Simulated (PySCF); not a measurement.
# C3N3Pb (Pb(CN)3+): the cost of one run

The runs use PySCF 2.14.0; r2SCAN, Pb def2-SVP with ECP60, C def2-SVP, N def2-SVP; scalar-relativistic core potentials, no spin–orbit coupling.

4 further runs of the same task are left out: 2 for a known fault of the program, 1 that didn't finish, 1 set aside as unsound or not needed.

### 1 The system as given

7 atoms, charge 1, spin multiplicity 1.

Bond lengths: Pb1–C2 2.185 Å, Pb1–C4 2.185 Å, Pb1–C6 2.185 Å, C2–N3 1.170 Å, C4–N5 1.170 Å, C6–N7 1.170 Å. Angles: C2–Pb1–C4 180.0°, C2–Pb1–C6 90.0°, C4–Pb1–C6 90.0°, Pb1–C2–N3 180.0°, Pb1–C4–N5 180.0°, Pb1–C6–N7 180.0°.

Coordinates:

```xyz
7

Pb    0.0000    0.0000    0.0000
C     0.0000    0.0000    2.1850
N     0.0000    0.0000    3.3550
C     0.0000    0.0000   -2.1850
N     0.0000    0.0000   -3.3550
C     2.1850    0.0000    0.0000
N     3.3550    0.0000    0.0000
```

Formal oxidation states: Pb +4.

### 2 SCF at the start, singlet

run.py (the lines that set the calculation)

```python
mol = gto.M(atom='''
Pb     0.00000     0.00000     0.00000
C      0.00000     0.00000     2.18500
N      0.00000     0.00000     3.35500
C      0.00000     0.00000    -2.18500
N      0.00000     0.00000    -3.35500
C      2.18500     0.00000     0.00000
N      3.35500     0.00000     0.00000''',
    basis={'Pb': 'def2-SVP', 'C': 'def2-SVP', 'N': 'def2-SVP'},
    ecp={'Pb': 'def2-SVP'},
    charge=1, spin=0)
mf = dft.RKS(mol, xc='R2SCAN')
mf.grids.atom_grid = (50, 194)
mf = mf.density_fit()  # fitting sets: Pb def2-universal-JKFIT, C def2-universal-JKFIT, N def2-universal-JKFIT
mf.conv_tol = 1e-08; mf.max_cycle = 55
mf.kernel(dm0)  # dm0: free metal ions and neutral atoms
```

Started as:

```
$ OMP_NUM_THREADS=2 python run.py
```

**Question.** How long does this run take on 2 threads of Arm Neoverse V2, shared host, and how much memory does it need?

About 5.1 s, with a peak of 0.53 GiB.
